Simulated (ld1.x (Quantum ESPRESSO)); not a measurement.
# Br: generating and testing a TM potential

Task: generate the file, and judge it by its errors in other configurations, its logarithmic derivatives, its ghosts and its cutoff.

The numbers are computed with ld1.x (Quantum ESPRESSO) 7.5 (PBEsol, scalar-relativistic, spin-unpolarised reference atom).

## (1) The design

Typed settings, in words:

```
element                 : bromine (Br, Z = 35)
type                    : norm-conserving Troullier–Martins (Kleinman–Bylander form)
frozen core             : [Ar] 3d10
valence charge          : 7
reference configuration : 4s1 4p6
partial waves           : 4s (bound): rc 1.15 bohr; 4p (bound): rc 1.35 bohr
local potential         : all-electron potential smoothed inside 0.85 bohr (lloc = -2)
core correction         : not asked for
```

The outer shells as boxes (Hund's rule for the drawing; the calculation is spin-unpolarised):

```
[Ar] core
3d [↑↓][↑↓][↑↓][↑↓][↑↓]
4s [↑ ]
4p [↑↓][↑↓][↑↓]
```

## (2) The generation run

Input file Br.in:

```
 &input
   title='Br', zed=35., rel=1, dft='PBESOL', iswitch=3,
   config='[Ar] 3d10 4s1 4p6',
   nld=2, rlderiv=1.50, eminld=-4.0, emaxld=5.0, deld=0.02
 /
 &inputp
   pseudotype=2, tm=.true., lloc=-2, rcloc=0.85,
   nlcc=.false.,
   file_pseudopw='Br.UPF', file_wfcaegen='ae.wfc', file_wfcncgen='nc.wfc', file_beta='beta', file_chi='chi'
 /
2
4S  1  0   1.00   0.00  1.15  1.15  0.0
4P  2  1   6.00   0.00  1.35  1.35  0.0
 &test
   configts(1)='4s1 4p6'
 /
```

Started as:

```sh
ld1.x < Br.in > Br.out
```

The output, Br.out (without the banner and most projector matrices):

```text
     Program LD1 v.7.5
     --------------------------- All-electron run ----------------------------

     Br
     scalar relativistic calculation

     atomic number is 35.00
     dft =PBESOL   lsd =0 sic =0 latt =0  beta=0.20 tr2=1.0E-14
     Exchange-correlation= PBESOL
                           (   1   4  10   8   0   0   0)
     mesh =1213 r(mesh) =  98.95369 a.u. xmin = -7.00 dx = 0.01250
     1 Ry =  13.60569312 eV, c = 137.03599908

     n l     nl                  e(Ry)          e(Ha)          e(eV)
     1 0     1S 1( 2.00)      -978.2379      -489.1190    -13309.6050
     2 0     2S 1( 2.00)      -127.4017       -63.7008     -1733.3883
     2 1     2P 1( 6.00)      -112.4099       -56.2049     -1529.4145
     3 0     3S 1( 2.00)       -17.5819        -8.7910      -239.2143
     3 1     3P 1( 6.00)       -12.8497        -6.4249      -174.8294
     3 2     3D 1(10.00)        -5.0167        -2.5084       -68.2562
     4 0     4S 1( 1.00)        -1.5380        -0.7690       -20.9262
     4 1     4P 1( 6.00)        -0.6213        -0.3106        -8.4531

     final scf error:  1.6E-15 reached in  35 iterations

     Etot =   -5208.470972 Ry,   -2604.235486 Ha,  -70864.857684 eV

     Ekin =    5320.637703 Ry,    2660.318852 Ha,   72390.963807 eV
     Encl =  -12559.969467 Ry,   -6279.984733 Ha, -170887.090200 eV
     Eh   =    2211.427724 Ry,    1105.713862 Ha,   30088.006978 eV
     Exc  =    -180.566932 Ry,     -90.283466 Ha,   -2456.738269 eV

     normalization and overlap integrals

     s(1S/1S) =  1.000000  <r> =   0.0428  <r2> =    0.0025  r(max) =   0.0279
     s(2S/2S) =  1.000000  <r> =   0.1897  <r2> =    0.0424  r(max) =   0.1584
     s(2P/2P) =  1.000000  <r> =   0.1655  <r2> =    0.0335  r(max) =   0.1280
     s(3S/3S) =  1.000000  <r> =   0.5518  <r2> =    0.3503  r(max) =   0.4817
     s(3P/3P) =  1.000000  <r> =   0.5643  <r2> =    0.3731  r(max) =   0.4817
     s(3D/3D) =  1.000000  <r> =   0.5899  <r2> =    0.4316  r(max) =   0.4305
     s(4S/4S) =  1.000000  <r> =   1.6610  <r2> =    3.1653  r(max) =   1.4115
     s(4P/4P) =  1.000000  <r> =   2.0667  <r2> =    5.0252  r(max) =   1.6606

     ------------------------ End of All-electron run ------------------------

     --------------------- Generating NC pseudopotential ---------------------

      Generating local potential from pseudized AE potential:
      Matching radius rcloc =   0.8500
      Enforcing V''(0)=0 (lloc=-2)

      Local pseudo, rcloc= 0.856 Estimated cut-off energy=    42.17 Ry

      Wfc   4S  rcut= 1.156  Using Troullier-Martins method

      Wfc   4P  rcut= 1.343  Using Troullier-Martins method

     ------------------- End of pseudopotential generation -------------------

     [... the all-electron block is printed once more ...]


     Computing logarithmic derivative in   1.49320
     Message from routine run_pseudo:
     Warning: convergence not achieved
     Computing logarithmic derivative in   1.49320
     Computing the partial wave expansion
     R is outside the sphere for l=    0 j= 0.00
     R is outside the sphere for l=    1 j= 0.00

     ---------------------- Testing the pseudopotential ----------------------

     Br
     scalar relativistic calculation

     atomic number is 35.00   valence charge is  7.00
     dft =PBESOL   lsd =0 sic =0 latt =0  beta=0.20 tr2=1.0E-14
     mesh =1213 r(mesh) =  98.95369 xmin = -7.00 dx = 0.01250

     n l     nl             e AE (Ry)        e PS (Ry)    De AE-PS (Ry)
     1 0     4S   1( 1.00)       -1.53804       -1.53804       -0.00000
     2 1     4P   1( 6.00)       -0.62129       -0.62128       -0.00001

     eps = 5.0E-12  iter =201

     Etot =   -5208.470972 Ry,   -2604.235486 Ha,  -70864.857684 eV
     Etotps =   -25.852561 Ry,     -12.926280 Ha,    -351.742007 eV

     Ekin =       9.149117 Ry,       4.574558 Ha,     124.480072 eV
     Encl =     -58.587981 Ry,     -29.293990 Ha,    -797.130087 eV
     Ehrt =      22.057868 Ry,      11.028934 Ha,     300.112589 eV
     Ecxc =      -4.872389 Ry,      -2.436195 Ha,     -66.292230 eV
     Epseu=       6.400824 Ry,       3.200412 Ha,      87.087649 eV

     ---------------------- End of pseudopotential test ----------------------
```

Wall time 4.5 s (1 thread, shared host). This counts the later configuration tests of the new file too.

All-electron and pseudo partial waves u(r) = r·R(r), from the program's wave files:

```tsv
r (bohr)	4p AE	4p PS	4s AE	4s PS
0.068	0.1854	0.0035	0.0846	0.0401
0.135	0.1732	0.0137	0.2680	0.0787
0.202	-0.0035	0.0300	0.0883	0.1154
0.270	-0.1888	0.0522	-0.1790	0.1500
0.338	-0.3067	0.0792	-0.3662	0.1815
0.405	-0.3455	0.1093	-0.4328	0.2099
0.473	-0.3201	0.1426	-0.3975	0.2371
0.540	-0.2511	0.1772	-0.2936	0.2644
0.608	-0.1542	0.2140	-0.1486	0.2951
0.675	-0.0459	0.2517	0.0100	0.3315
0.742	0.0655	0.2913	0.1682	0.3770
0.810	0.1754	0.3341	0.3182	0.4349
0.878	0.2778	0.3800	0.4517	0.5047
0.945	0.3692	0.4286	0.5642	0.5821
1.013	0.4512	0.4806	0.6585	0.6619
1.080	0.5211	0.5330	0.7326	0.7328
1.148	0.5813	0.5846	0.7899	0.7899
1.215	0.6306	0.6311	0.8306	0.8306
1.283	0.6709	0.6709	0.8574	0.8574
1.350	0.7021	0.7021	0.8717	0.8717
1.418	0.7257	0.7257	0.8756	0.8756
1.485	0.7420	0.7420	0.8707	0.8707
1.553	0.7521	0.7521	0.8582	0.8582
1.620	0.7567	0.7567	0.8401	0.8401
1.688	0.7566	0.7566	0.8170	0.8170
1.755	0.7524	0.7524	0.7906	0.7906
```

## (3) Testing the new file in other configurations

Input file Br.test.in:

```
 &input
   title='Br', zed=35., rel=1, dft='PBESOL', iswitch=2,
   config='[Ar] 3d10 4s1 4p6'
 /
 &test
   file_pseudo='Br.UPF', nconf=8,
   configts(1)='4s1 4p6',
   configts(2)='4s2 4p5',
   configts(3)='4s2 4p4',
   configts(4)='4s2 4p3',
   configts(5)='4s2 4p4.5',
   configts(6)='4s2 4p2',
   configts(7)='4s2 4p5.3',
   configts(8)='4s2 4p1'
 /
```

Started as:

```sh
ld1.x < Br.test.in > Br.test.out
```

Br.test.out, the pseudopotential blocks, each with the warnings that came before it:

```text
     Warning: convergence not achieved
     ---------------------- Testing the pseudopotential ----------------------

     Br
     scalar relativistic calculation

     atomic number is 35.00   valence charge is  7.00
     dft =PBESOL   lsd =0 sic =0 latt =0  beta=0.20 tr2=1.0E-14
     mesh =1213 r(mesh) =  98.95369 xmin = -7.00 dx = 0.01250

     n l     nl             e AE (Ry)        e PS (Ry)    De AE-PS (Ry)
     1 0     4S   1( 1.00)       -1.53804       -1.53804       -0.00000
     2 1     4P   1( 6.00)       -0.62129       -0.62128       -0.00001

     eps = 4.8E-13  iter =201

     Etot =   -5208.470972 Ry,   -2604.235486 Ha,  -70864.857684 eV
     Etotps =   -25.852561 Ry,     -12.926280 Ha,    -351.742007 eV

     Ekin =       9.149117 Ry,       4.574558 Ha,     124.480072 eV
     Encl =     -58.587981 Ry,     -29.293990 Ha,    -797.130087 eV
     Ehrt =      22.057868 Ry,      11.028934 Ha,     300.112589 eV
     Ecxc =      -4.872389 Ry,      -2.436195 Ha,     -66.292230 eV
     Epseu=       6.400824 Ry,       3.200412 Ha,      87.087649 eV

     ---------------------- End of pseudopotential test ----------------------

     Warning: convergence not achieved
     ---------------------- Testing the pseudopotential ----------------------

     Br
     scalar relativistic calculation

     atomic number is 35.00   valence charge is  7.00
     dft =PBESOL   lsd =0 sic =0 latt =0  beta=0.20 tr2=1.0E-14
     mesh =1213 r(mesh) =  98.95369 xmin = -7.00 dx = 0.01250

     n l     nl             e AE (Ry)        e PS (Ry)    De AE-PS (Ry)
     1 0     4S   1( 2.00)       -1.47978       -1.48142        0.00164
     2 1     4P   1( 5.00)       -0.57733       -0.57776        0.00043

     eps = 3.5E-12  iter =201

     Etot =   -5209.380599 Ry,   -2604.690299 Ha,  -70877.233786 eV
     Etotps =   -26.762989 Ry,     -13.381495 Ha,    -364.129016 eV
     dEtot_ae =      -0.909627 Ry
     dEtot_ps =      -0.910428 Ry,   Delta E=       0.000802 Ry

     Ekin =       8.511050 Ry,       4.255525 Ha,     115.798738 eV
     Encl =     -59.701845 Ry,     -29.850922 Ha,    -812.284978 eV
     Ehrt =      22.403464 Ry,      11.201732 Ha,     304.814652 eV
     Ecxc =      -4.941940 Ry,      -2.470970 Ha,     -67.238520 eV
     Epseu=       6.966282 Ry,       3.483141 Ha,      94.781092 eV

     ---------------------- End of pseudopotential test ----------------------

     ---------------------- Testing the pseudopotential ----------------------

     Br
     scalar relativistic calculation

     atomic number is 35.00   valence charge is  7.00
     dft =PBESOL   lsd =0 sic =0 latt =0  beta=0.20 tr2=1.0E-14
     mesh =1213 r(mesh) =  98.95369 xmin = -7.00 dx = 0.01250

     n l     nl             e AE (Ry)        e PS (Ry)    De AE-PS (Ry)
     1 0     4S   1( 2.00)       -2.23456       -2.23594        0.00138
     2 1     4P   1( 4.00)       -1.28438       -1.28498        0.00061

     eps = 8.6E-15  iter = 98

     Etot =   -5208.457936 Ry,   -2604.228968 Ha,  -70864.680322 eV
     Etotps =   -25.839664 Ry,     -12.919832 Ha,    -351.566533 eV
     dEtot_ae =       0.013036 Ry
     dEtot_ps =       0.012897 Ry,   Delta E=       0.000139 Ry

     Ekin =       7.977065 Ry,       3.988532 Ha,     108.533495 eV
     Encl =     -53.865006 Ry,     -26.932503 Ha,    -732.870746 eV
     Ehrt =      17.523582 Ry,       8.761791 Ha,     238.420477 eV
     Ecxc =      -4.306584 Ry,      -2.153292 Ha,     -58.594054 eV
     Epseu=       6.831280 Ry,       3.415640 Ha,      92.944296 eV

     ---------------------- End of pseudopotential test ----------------------

     Warning: convergence not achieved
     ---------------------- Testing the pseudopotential ----------------------

     Br
     scalar relativistic calculation

     atomic number is 35.00   valence charge is  7.00
     dft =PBESOL   lsd =0 sic =0 latt =0  beta=0.20 tr2=1.0E-14
     mesh =1213 r(mesh) =  98.95369 xmin = -7.00 dx = 0.01250

     n l     nl             e AE (Ry)        e PS (Ry)    De AE-PS (Ry)
     1 0     4S   1( 2.00)       -3.07656       -3.07741        0.00085
     2 1     4P   1( 3.00)       -2.07585       -2.07717        0.00132

     eps = 2.7E-11  iter =201

     Etot =   -5206.784285 Ry,   -2603.392143 Ha,  -70841.909142 eV
     Etotps =   -24.164836 Ry,     -12.082418 Ha,    -328.779337 eV
     dEtot_ae =       1.686687 Ry
     dEtot_ps =       1.687725 Ry,   Delta E=      -0.001038 Ry

     Ekin =       7.131316 Ry,       3.565658 Ha,      97.026491 eV
     Encl =     -47.057006 Ry,     -23.528503 Ha,    -640.243179 eV
     Ehrt =      12.854504 Ry,       6.427252 Ha,     174.894442 eV
     Ecxc =      -3.591770 Ry,      -1.795885 Ha,     -48.868527 eV
     Epseu=       6.498121 Ry,       3.249060 Ha,      88.411436 eV

     ---------------------- End of pseudopotential test ----------------------

     Warning: convergence not achieved
     ---------------------- Testing the pseudopotential ----------------------

     Br
     scalar relativistic calculation

     atomic number is 35.00   valence charge is  7.00
     dft =PBESOL   lsd =0 sic =0 latt =0  beta=0.20 tr2=1.0E-14
     mesh =1213 r(mesh) =  98.95369 xmin = -7.00 dx = 0.01250

     n l     nl             e AE (Ry)        e PS (Ry)    De AE-PS (Ry)
     1 0     4S   1( 2.00)       -1.84461       -1.84615        0.00154
     2 1     4P   1( 4.50)       -0.91882       -0.91930        0.00049

     eps = 4.8E-13  iter =201

     Etot =   -5209.007714 Ry,   -2604.503857 Ha,  -70872.160430 eV
     Etotps =   -26.389807 Ry,     -13.194903 Ha,    -359.051611 eV
     dEtot_ae =      -0.536742 Ry
     dEtot_ps =      -0.537246 Ry,   Delta E=       0.000504 Ry

     Ekin =       8.283546 Ry,       4.141773 Ha,     112.703380 eV
     Encl =     -56.915078 Ry,     -28.457539 Ha,    -774.369085 eV
     Ehrt =      19.958309 Ry,       9.979155 Ha,     271.546631 eV
     Ecxc =      -4.636874 Ry,      -2.318437 Ha,     -63.087888 eV
     Epseu=       6.920291 Ry,       3.460145 Ha,      94.155352 eV

     ---------------------- End of pseudopotential test ----------------------

     Warning: convergence not achieved
     ---------------------- Testing the pseudopotential ----------------------

     Br
     scalar relativistic calculation

     atomic number is 35.00   valence charge is  7.00
     dft =PBESOL   lsd =0 sic =0 latt =0  beta=0.20 tr2=1.0E-14
     mesh =1213 r(mesh) =  98.95369 xmin = -7.00 dx = 0.01250

     n l     nl             e AE (Ry)        e PS (Ry)    De AE-PS (Ry)
     1 0     4S   1( 2.00)       -3.98665       -3.98675        0.00010
     2 1     4P   1( 2.00)       -2.93419       -2.93749        0.00329

     eps = 4.1E-13  iter =201

     Etot =   -5204.284670 Ry,   -2602.142335 Ha,  -70807.900139 eV
     Etotps =   -21.662642 Ry,     -10.831321 Ha,    -294.735264 eV
     dEtot_ae =       4.186302 Ry
     dEtot_ps =       4.189918 Ry,   Delta E=      -0.003616 Ry

     Ekin =       5.979136 Ry,       2.989568 Ha,      81.350285 eV
     Encl =     -39.378252 Ry,     -19.689126 Ha,    -535.768416 eV
     Ehrt =       8.657893 Ry,       4.328946 Ha,     117.796634 eV
     Ecxc =      -2.832252 Ry,      -1.416126 Ha,     -38.534749 eV
     Epseu=       5.910833 Ry,       2.955417 Ha,      80.420981 eV

     ---------------------- End of pseudopotential test ----------------------

     Warning: convergence not achieved
     ---------------------- Testing the pseudopotential ----------------------

     Br
     scalar relativistic calculation

     atomic number is 35.00   valence charge is  7.00
     dft =PBESOL   lsd =0 sic =0 latt =0  beta=0.20 tr2=1.0E-14
     mesh =1213 r(mesh) =  98.95369 xmin = -7.00 dx = 0.01250

     n l     nl             e AE (Ry)        e PS (Ry)    De AE-PS (Ry)
     1 0     4S   1( 2.00)       -1.27510       -1.27677        0.00167
     2 1     4P   1( 5.30)       -0.38590       -0.38631        0.00040

     eps = 1.6E-12  iter =201

     Etot =   -5209.524788 Ry,   -2604.762394 Ha,  -70879.195587 eV
     Etotps =   -26.907325 Ry,     -13.453663 Ha,    -366.092810 eV
     dEtot_ae =      -1.053816 Ry
     dEtot_ps =      -1.054765 Ry,   Delta E=       0.000948 Ry

     Ekin =       8.609090 Ry,       4.304545 Ha,     117.132640 eV
     Encl =     -61.233405 Ry,     -30.616703 Ha,    -833.122919 eV
     Ehrt =      23.850637 Ry,      11.925318 Ha,     324.504447 eV
     Ecxc =      -5.109772 Ry,      -2.554886 Ha,     -69.521994 eV
     Epseu=       6.976125 Ry,       3.488063 Ha,      94.915017 eV

     ---------------------- End of pseudopotential test ----------------------

     Warning: convergence not achieved
     ---------------------- Testing the pseudopotential ----------------------

     Br
     scalar relativistic calculation

     atomic number is 35.00   valence charge is  7.00
     dft =PBESOL   lsd =0 sic =0 latt =0  beta=0.20 tr2=1.0E-14
     mesh =1213 r(mesh) =  98.95369 xmin = -7.00 dx = 0.01250

     n l     nl             e AE (Ry)        e PS (Ry)    De AE-PS (Ry)
     1 0     4S   1( 2.00)       -4.95126       -4.95044       -0.00081
     2 1     4P   1( 1.00)       -3.84632       -3.85371        0.00739  !

     eps = 2.2E-12  iter =201

     Etot =   -5200.898930 Ry,   -2600.449465 Ha,  -70761.834802 eV
     Etotps =   -18.271191 Ry,      -9.135596 Ha,    -248.592222 eV
     dEtot_ae =       7.572042 Ry
     dEtot_ps =       7.581369 Ry,   Delta E=      -0.009327 Ry

     Ekin =       4.518486 Ry,       2.259243 Ha,      61.477128 eV
     Encl =     -30.861123 Ry,     -15.430562 Ha,    -419.886971 eV
     Ehrt =       5.124622 Ry,       2.562311 Ha,      69.724029 eV
     Ecxc =      -2.057323 Ry,      -1.028662 Ha,     -27.991312 eV
     Epseu=       5.004148 Ry,       2.502074 Ha,      68.084903 eV

     ---------------------- End of pseudopotential test ----------------------
```

Excitation and ionisation energies from 4s1 4p6, with the error of the potential. A star marks tests that logged a warning.

| valence configuration | charge | ΔE all-electron (eV) | error AE − PS (meV) |
| --- | --- | --- | --- |
| 4s2 4p5 * | 0 | -12.376 | +11 |
| 4s2 4p4 | +1 | 0.177 | +1.9 |
| 4s2 4p3 * | +2 | 22.949 | -14 |
| 4s2 4p4.5 * | +0.5 | -7.303 | +6.9 |
| 4s2 4p2 * | +3 | 56.958 | -49 |
| 4s2 4p5.3 * | -0.3 | -14.338 | +13 |
| 4s2 4p1 * | +4 | 103.023 | -127 |

## (4) Logarithmic derivatives

Taken from the files of the generation run. The phase is arctan(r·u′/u) with u = r·R, unwrapped, with energies in Ry. A pole is an energy at which the radial function vanishes at the test radius. The pseudo phase is shifted by a multiple of π to meet the all-electron one at the reference energy. Levels narrower than the energy grid can be missing from the poles. The last column is the largest difference on the grid between −1 and +1 Ry.

| channel | radius (bohr) | reference (Ry) | poles AE | poles PS | window around the reference with phases within 0.05 rad (Ry) | largest difference near zero (rad) |
| --- | --- | --- | --- | --- | --- | --- |
| s | 1.49 | -1.54 | none | -2.87 | above -2.4 | 0.020 |
| p | 1.49 | -0.62 | none | 3.92 | below 1.0 | 0.040 |

Phases (rad) along the scan:

```tsv
E (Ry)	p AE	p PS	s AE	s PS
-4.00	1.143	1.132	0.954	4.037
-3.52	1.104	1.093	0.852	3.898
-3.04	1.054	1.044	0.708	3.494
-2.56	0.990	0.981	0.499	0.600
-2.08	0.905	0.897	0.201	0.218
-1.60	0.788	0.783	-0.170	-0.170
-1.12	0.623	0.621	-0.533	-0.528
-0.64	0.387	0.387	-0.815	-0.803
-0.16	0.068	0.065	-1.012	-0.995
0.32	-0.294	-0.313	-1.148	-1.129
0.80	-0.620	-0.660	-1.245	-1.225
1.28	-0.865	-0.923	-1.316	-1.296
1.76	-1.038	-1.110	-1.371	-1.352
2.24	-1.160	-1.246	-1.415	-1.396
2.72	-1.248	-1.352	-1.451	-1.432
3.20	-1.315	-1.441	-1.480	-1.462
3.68	-1.367	-1.526	-1.506	-1.487
4.16	-1.409	-1.619	-1.528	-1.510
4.64	-1.443	-1.746	-1.548	-1.530
```

## (5) Cutoff and ghost test in a Bessel basis

A separate test, outside the generator: the pseudo-atom's Hamiltonian at the reference potential is diagonalised in spherical Bessel functions j_l(qr) that vanish at 20 bohr, with q² up to the cutoff.

All-electron valence levels (Ry): 4s -1.5380, 4p -0.6213. The lowest levels of each channel (Ry) by cutoff; the last column sums, over occupied levels, occupation times the distance from the level at 400 Ry. A positive value at high cutoff is not a bound level.

```tsv
cutoff (Ry)	s #1	s #2	p #1	d #1	f #1	Σ f·Δε (mRy)
8	-1.3668	-0.0237	-0.6047	0.0707	0.1183	270.5
15	-1.4783	-0.0271	-0.6102	0.0674	0.1183	126.1
30	-1.5719	-0.0334	-0.6167	0.0143	0.1183	61.3
45	-2.3055	-1.5083	-0.6182	-0.0460	0.1183	48.1
60	-2.8341	-1.5322	-0.6204	-0.0680	0.1183	11.2
70	-2.8802	-1.5326	-0.6208	-0.0722	0.1183	8.5
90	-2.8850	-1.5343	-0.6209	-0.0741	0.1183	6.1
140	-2.9018	-1.5373	-0.6212	-0.0742	0.1183	1.0
160	-2.9019	-1.5374	-0.6212	-0.0742	0.1183	0.7
200	-2.9026	-1.5379	-0.6213	-0.0742	0.1183	0.2
400	-2.9032	-1.5380	-0.6213	-0.0742	0.1183	0.0
```

The sum stays within 10 mRy from 70 Ry and within 1 mRy from 160 Ry. The sum leaves out empty levels, which can need more. Ghost test: ghost states, bound below the all-electron valence or empty levels of the same l: s at -39.5 eV, d at -1.01 eV.

## (6) Results

| quantity | value |
| --- | --- |
| cutoffs for 10 and 1 mRy, occupied levels | 70 Ry and 160 Ry |
| bound ghosts | s at -39.50 eV, d at -1.01 eV |
| largest test error (AE − PS) | -127 meV, for 4s2 4p1 (one of 7 tests with a warning) |
| largest phase difference near zero energy, channels read | 0.040 rad |

**Reading.** A bound ghost (s, d) makes it unfit for use: electrons can fall into a state that the atom doesn't have. By total energies transferability is fair for so large an energy: the largest error is 127 meV on 103.0 eV, for 4s2 4p1. That test lies far up in energy; among those under 40 eV, nearer to bonding, the largest error is 14 meV. It counts as of middling hardness, with 70 Ry needed at the looser tolerance. The slowest occupied level is 4s: taken alone it needs 120 Ry to come within 1 mRy, against 60 Ry for 4p. Of the channels read, p scatters worst near zero energy, by up to 0.04 rad. The pseudo curves have a pole with no partner nearby in the atom's: s at -2.87 Ry.
